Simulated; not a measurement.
# Pb: the cost of one run

Computed with an electronic-structure code (DFT r2SCAN, scalar-relativistic, plane waves, PAW, unless a step's input says otherwise).

4 further runs of the same task are left out: 3 that didn't finish, 1 set aside as unsound or not needed.

## (1) The structure to begin with

Symmetry: Im-3m, No. 229, cubic system. Conventional cell: a = 3.252 Å, b = 3.252 Å, c = 3.252 Å, α = 90.00°, β = 90.00°, γ = 90.00°. Ti (site symmetry m-3m) has 8 Ti at 2.82 Å as nearest neighbours.

Structure file:

```xyz
1
Lattice="-1.6259 1.6259 1.6259 1.6259 -1.6259 1.6259 1.6259 1.6259 -1.6259" Properties=species:S:1:pos:R:3 pbc="T T T"
Ti    0.0000    0.0000    0.0000
```

This cell was relaxed beforehand with the same method: volume 17.19 Å³/atom, gap on the mesh none (metal).

## (2) The substitution Ti → Pb

Pb starts from the relaxed positions of Ti, with all lengths scaled by 0.939, a guess from tabulated radii.

## (3) Quick check of gap, pressure and forces (Pb)

input.yaml reads:

```yaml
crystal:
  lattice:
    - [-1.5266938855, 1.5266938855, 1.5266938855]
    - [1.5266938855, -1.5266938855, 1.5266938855]
    - [1.5266938855, 1.5266938855, -1.5266938855]
  atoms:
    - { symbol: Pb, position: [0.0, 0.0, 0.0] }
basis:
  ecutwfc: 500
kpoints:
  mp_grid: { grid: [8, 8, 8] }
hamiltonian:
  xc: r2scan
scf:
  occupations: { method: gaussian, width: 0.1 }
output:
  forces: true
  stress: true
  eigenvalues: true
```

On the command line:

```
$ dft run input.yaml --threads 1 --pin off --max-ram 2560MiB --backend cpu --events-out ev --progress --plain --runs-dir out
```

Q: Estimate wall time and peak memory on 1 thread of Arm Neoverse V1, shared host.

About 1.2 s, with a peak of 0.35 GiB.
